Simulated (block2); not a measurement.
# DMRG/STO-3G run of HTe (tellanyl)

What is the energy change on altering one bond length of HTe (tellanyl) at DMRG/STO-3G? 

The calculation is run with block2 0.5.4.

4 further runs of the same task are left out: 2 that didn't finish, 2 set aside as unsound or not needed.

### Step 1. Starting point

HTe has 2 atoms, charge 0, and is taken as a doublet. SMILES: `[TeH]`. Geometry: a GFN2-xTB relaxation, a rough one for these elements and not checked as a minimum.

Bond lengths: Te1–H2 1.648 Å.

### Step 2. A single-point energy at DMRG/STO-3G

Contents of prepare.py:

```python
from pyscf import ao2mo, cc, dft, gto, mcscf, mp, scf
from pyscf.tools import fcidump

mol = gto.M(atom=[
    ("Te", (-0.702230, 0.230290, -0.364850)),
    ("H", (0.702230, -0.230290, 0.364850)),
], basis="sto-3g", spin=1, verbose=4)
print("nao                           : %d" % (mol.nao))
mf = scf.ROHF(mol)
mf.conv_tol = 1e-10
mf.max_cycle = 200
mf.kernel()
if not mf.converged:
    mf = mf.newton().run(mf.mo_coeff, mf.mo_occ)
print(f"reference energy              : {mf.e_tot:.10f}")
# MP2, CCSD and CCSD(T) with the same frozen core
ref = scf.UHF(mol).run(mf.make_rdm1(), conv_tol=1e-10)
pt = mp.MP2(ref, frozen=18).run()
mycc = cc.CCSD(ref, frozen=18)
mycc.max_cycle = 150
mycc.kernel()
print(f"E(MP2)                        : {pt.e_tot:.10f}")
if mycc.converged:
    print(f"E(CCSD)                       : {mycc.e_tot:.10f}")
    print(f"CCSD(T) total energy          : {mycc.e_tot + mycc.ccsd_t():.10f}")
# a few density functionals on the same geometry and basis
ks = dft.UKS(mol, xc="pbe").set(conv_tol=1e-9, verbose=3).run(mf.make_rdm1())
if ks.converged:
    print(f"E(PBE)                        : {ks.e_tot:.8f}")
ks = dft.UKS(mol, xc="r2scan").set(conv_tol=1e-9, verbose=3).run(mf.make_rdm1())
if ks.converged:
    print("E(r2SCAN)                     : %.8f" % (ks.e_tot))
ks = dft.UKS(mol, xc="hse06").set(conv_tol=1e-9, verbose=3).run(mf.make_rdm1())
if ks.converged:
    print(f"E(HSE06)                      : {ks.e_tot:.8f}")
# CCSD natural orbitals
occ_no, mo = mcscf.addons.make_natural_orbitals(cc.CCSD(mf.to_uhf(), frozen=18).run())
mf.mo_coeff = mo
# write the integrals of the correlated orbitals
cas = mcscf.CASCI(mf, 10, 17)
h1, ecore = cas.get_h1eff()
fcidump.from_integrals("FCIDUMP", h1, cas.get_h2eff(), 10, 17, nuc=ecore, ms=1)
# exact diagonalisation in the same space
ci = mcscf.CASCI(mf, 10, (9, 8))
ci.fix_spin_(ss=0.75)
ci.fcisolver.conv_tol = 1e-10
ci.fcisolver.max_cycle = 200
ci.kernel()
print(f"FCI energy                    : {ci.e_tot:.10f}")
```

Contents of dmrg.conf:

```
sym c1
orbitals FCIDUMP
nelec 17
spin 1
irrep 1
schedule
0 25 1E-09 1E-03
4 50 1E-09 1E-04
7 75 1E-09 1E-04
10 100 1E-09 1E-05
12 100 1E-10 0.0
end
maxiter 18
sweep_tol 1E-06
noreorder
mem 1g
num_thrds 1
prefix ./tmp
outputlevel 1
```

On the command line:

```console
$ python prepare.py && block2main dmrg.conf
```

What it wrote:

```text
$ python prepare.py

[INPUT] verbose = 4
[INPUT] num. atoms = 2
[INPUT] num. electrons = 53
[INPUT] charge = 0
[INPUT] spin (= nelec alpha-beta = 2S) = 1
[INPUT] symmetry False subgroup None
[INPUT] Mole.unit = angstrom
[INPUT] Symbol           X                Y                Z      unit          X                Y                Z       unit  Magmom
[INPUT]  1 Te    -0.702230000000   0.230290000000  -0.364850000000 AA   -1.327022376453   0.435185029226  -0.689466576548 Bohr   0.0
[INPUT]  2 H      0.702230000000  -0.230290000000   0.364850000000 AA    1.327022376453  -0.435185029226   0.689466576548 Bohr   0.0

nuclear repulsion = 16.6936518618922
number of shells = 12
number of NR pGTOs = 84
number of NR cGTOs = 28
basis = sto-3g
ecp = {}
CPU time:         0.42
nao                           : 28

[... 106 lines left out ...]
Init t2, MP2 energy = -0.0133948903469497
[... 30 lines left out ...]
WARN: HOMO -0.102112184918134 >= LUMO -0.101999640343294
[... 9 lines left out ...]
WARN: HOMO -0.031917025577701 >= LUMO -0.0977306195044667
[... 9 lines left out ...]
WARN: HOMO -0.0912811914726367 >= LUMO -0.100122906371379
[... 9 lines left out ...]
WARN: HOMO -0.102437609932087 >= LUMO -0.101671346497379
[... 9 lines left out ...]
WARN: HOMO -0.0918242938679925 >= LUMO -0.100145307832427
[... 1 line left out ...]
SCF not converged.
[... 36 lines left out ...]
Init t2, MP2 energy = -0.0135886773971443
[... 76 lines left out ...]
integral sym error =            0
[... 36 lines left out ...]
Sweep =    7 | Direction = backward | Bond dimension =   75 | Noise =  1.00e-04 | Dav threshold =  1.00e-09
Time elapsed =      0.479 | E =   -6547.7063196664 | DE = -9.95e-14 | DW = 7.17898e-15

Sweep =    8 | Direction =  forward | Bond dimension =   75 | Noise =  1.00e-04 | Dav threshold =  1.00e-09
Time elapsed =      0.537 | E =   -6547.7063196664 | DE = -1.42e-13 | DW = 1.30460e-14

Sweep =    9 | Direction = backward | Bond dimension =   75 | Noise =  1.00e-04 | Dav threshold =  1.00e-09
Time elapsed =      0.593 | E =   -6547.7063196664 | DE = 7.11e-14 | DW = 7.17897e-15

Sweep =   10 | Direction =  forward | Bond dimension =  100 | Noise =  1.00e-05 | Dav threshold =  1.00e-09
Time elapsed =      0.653 | E =   -6547.7063196664 | DE = -1.42e-14 | DW = 1.56236e-14

Sweep =   11 | Direction = backward | Bond dimension =  100 | Noise =  1.00e-05 | Dav threshold =  1.00e-09
Time elapsed =      0.709 | E =   -6547.7063196664 | DE = -5.68e-14 | DW = 9.85197e-15

Sweep =   12 | Direction =  forward | Bond dimension =  100 | Noise =  0.00e+00 | Dav threshold =  1.00e-10
Time elapsed =      0.756 | E =   -6547.7063196665 | DE = -1.45e-10 | DW = 1.97492e-15

Final canonical form =  LLLLLLLLLC 8
DMRG Energy = -6547.706319666496711
```

Run time: 10 s. Hardware: 1 thread of Arm Neoverse V2, shared host; peak memory 0.17 GiB.

### Step 3. The distorted shape: a single-point energy at DMRG/STO-3G

Contents of prepare.py:

```python
from pyscf import ao2mo, cc, dft, gto, mcscf, mp, scf
from pyscf.tools import fcidump

mol = gto.M(atom="mol.xyz", basis="sto-3g", spin=1, verbose=3, max_memory=2000)
print("basis functions = %d" % (mol.nao))
mf = scf.ROHF(mol)
mf.conv_tol = 1e-10
mf.max_cycle = 200
mf.kernel()
if not mf.converged:
    mf = mf.newton().run(mf.mo_coeff, mf.mo_occ)
print(f"SCF energy = {mf.e_tot:.10f}")
# MP2, CCSD and CCSD(T) with the same frozen core
ref = scf.UHF(mol).run(mf.make_rdm1(), conv_tol=1e-10)
pt = mp.MP2(ref, frozen=18).run()
mycc = cc.CCSD(ref, frozen=18)
mycc.max_cycle = 150
mycc.kernel()
print(f"MP2 total energy = {pt.e_tot:.10f}")
if mycc.converged:
    print("CCSD total energy = %.10f" % (mycc.e_tot))
    print(f"E(CCSD(T)) = {mycc.e_tot + mycc.ccsd_t():.10f}")
# a few density functionals on the same geometry and basis
ks = dft.UKS(mol, xc="pbe").set(conv_tol=1e-9, verbose=3).run(mf.make_rdm1())
if ks.converged:
    print(f"E(PBE) = {ks.e_tot:.8f}")
ks = dft.UKS(mol, xc="r2scan").set(conv_tol=1e-9, verbose=3).run(mf.make_rdm1())
if ks.converged:
    print(f"E(r2SCAN) = {ks.e_tot:.8f}")
ks = dft.UKS(mol, xc="hse06").set(conv_tol=1e-9, verbose=3).run(mf.make_rdm1())
if ks.converged:
    print(f"E(HSE06) = {ks.e_tot:.8f}")
# rotate to MP2 natural orbitals
occ_no, mo = mcscf.addons.make_natural_orbitals(mp.MP2(mf.to_uhf(), frozen=18).run())
mf.mo_coeff = mo
# write the integrals of the correlated orbitals
cas = mcscf.CASCI(mf, 10, 17)
h1, ecore = cas.get_h1eff()
fcidump.from_integrals("FCIDUMP", h1, cas.get_h2eff(), 10, 17, nuc=ecore, ms=1)
# exact diagonalisation in the same space
ci = mcscf.CASCI(mf, 10, (9, 8))
ci.fix_spin_(ss=0.75)
ci.fcisolver.conv_tol = 1e-10
ci.fcisolver.max_cycle = 200
ci.kernel()
print("FCI energy = %.10f" % (ci.e_tot))
```

Contents of dmrg.conf:

```
sym c1
orbitals FCIDUMP
nelec 17
spin 1
irrep 1
occ 2 2 2 2 2 2 2 2 1 0
cbias 0.2
schedule
0 25 1E-07 1E-04
3 50 1E-07 1E-04
5 100 1E-07 1E-05
9 100 1E-08 0.0
end
maxiter 15
sweep_tol 1E-06
noreorder
mem 2g
num_thrds 1
prefix ./tmp
outputlevel 2
```

On the command line:

```console
$ python prepare.py && block2main dmrg.conf
```

What it wrote:

```text
$ python prepare.py
basis functions = 28
converged SCF energy = -6547.45914787922
SCF energy = -6547.4591478792
converged SCF energy = -6547.45897713391  <S^2> = 0.75249401  2S+1 = 2.0024925
E(UMP2) = -6547.52913971219  E_corr = -0.0701625782795761
E(SCS-UMP2) = -6547.54316959749  E_corr = -0.0841924635869303
E(UCCSD) = -6547.596494433029  E_corr = -0.137517299122734
MP2 total energy = -6547.5291397122
CCSD total energy = -6547.5964944330
UCCSD(T) correction = -0.000232772009687861
E(CCSD(T)) = -6547.5967272050

WARN: HOMO -0.0976763123588786 >= LUMO -0.096820575070366

WARN: HOMO -0.0944084693921257 >= LUMO -0.0941235620474066

WARN: HOMO -0.093998299681416 >= LUMO -0.0930594415411657

WARN: HOMO -0.096047807686387 >= LUMO -0.0958754088883679

WARN: HOMO -0.0962406784831942 >= LUMO -0.0956613549287243

WARN: HOMO -0.0960396354863661 >= LUMO -0.095871004461494

[... 97 lines left out ...]
 <-- Site =    8-   9 .. Mmps =    3 Ndav =   1 E =  -6547.5965558612 Error = 0.00e+00 FLOPS = 2.29e+08 Tdav = 0.00 T = 0.00
[... 37 lines left out ...]
 <-- Site =    6-   7 .. Mmps =   21 Ndav =   1 E =  -6547.5965559700 Error = 0.00e+00 FLOPS = 3.90e+08 Tdav = 0.00 T = 0.01
[... 37 lines left out ...]
 <-- Site =    4-   5 .. Mmps =   40 Ndav =   1 E =  -6547.5965559700 Error = 7.30e-16 FLOPS = 6.22e+08 Tdav = 0.00 T = 0.01
[... 37 lines left out ...]
 <-- Site =    2-   3 .. Mmps =   35 Ndav =   1 E =  -6547.5965559700 Error = 2.89e-15 FLOPS = 4.76e+08 Tdav = 0.00 T = 0.01
[... 32 lines left out ...]
 <-- Site =    5-   6 .. Mmps =   16 Ndav =   1 E =  -6547.5965559760 Error = 1.02e-14 FLOPS = 5.48e+08 Tdav = 0.00 T = 0.01
 <-- Site =    4-   5 .. Mmps =   17 Ndav =   1 E =  -6547.5965559760 Error = 3.23e-22 FLOPS = 5.13e+08 Tdav = 0.00 T = 0.01
 <-- Site =    3-   4 .. Mmps =   16 Ndav =   1 E =  -6547.5965559760 Error = 2.16e-22 FLOPS = 4.47e+08 Tdav = 0.00 T = 0.01
 <-- Site =    2-   3 .. Mmps =   15 Ndav =   1 E =  -6547.5965559760 Error = 9.85e-22 FLOPS = 3.21e+08 Tdav = 0.00 T = 0.00
 <-- Site =    1-   2 .. Mmps =    9 Ndav =   1 E =  -6547.5965559760 Error = 5.74e-15 FLOPS = 2.25e+08 Tdav = 0.00 T = 0.00
 <-- Site =    0-   1 .. Mmps =    4 Ndav =   1 E =  -6547.5965559760 Error = 8.49e-22 FLOPS = 6.05e+07 Tdav = 0.00 T = 0.00
[... 8 lines left out ...]
Final canonical form =  CRRRRRRRRR 0
DMRG Energy = -6547.596555975967931
```

It took 11 s on 1 thread of Arm Neoverse V2, shared host; peak memory 0.18 GiB.

### Step 4. What came out

Level: DMRG/STO-3G, 18 core orbitals frozen.

| quantity | value |
| --- | --- |
| run 1, DMRG/STO-3G: total energy | -6547.70632 Eh |
| distorted shape: total energy | -6547.59656 Eh |
| energy change with the Te1–H2 bond stretched from 1.648 to 2.967 Å | 2.987 eV |

In words: With the Te1–H2 bond stretched from 1.648 to 2.967 Å the energy rises by 2.99 eV (288 kJ/mol). The first shape isn't relaxed at this level, so the change isn't measured from a minimum. The minimal basis adds a large error of its own. Relativity is left out (run 1, DMRG/STO-3G) although the molecule holds a heavy atom. Relativity is left out (distorted shape) although the molecule holds a heavy atom.
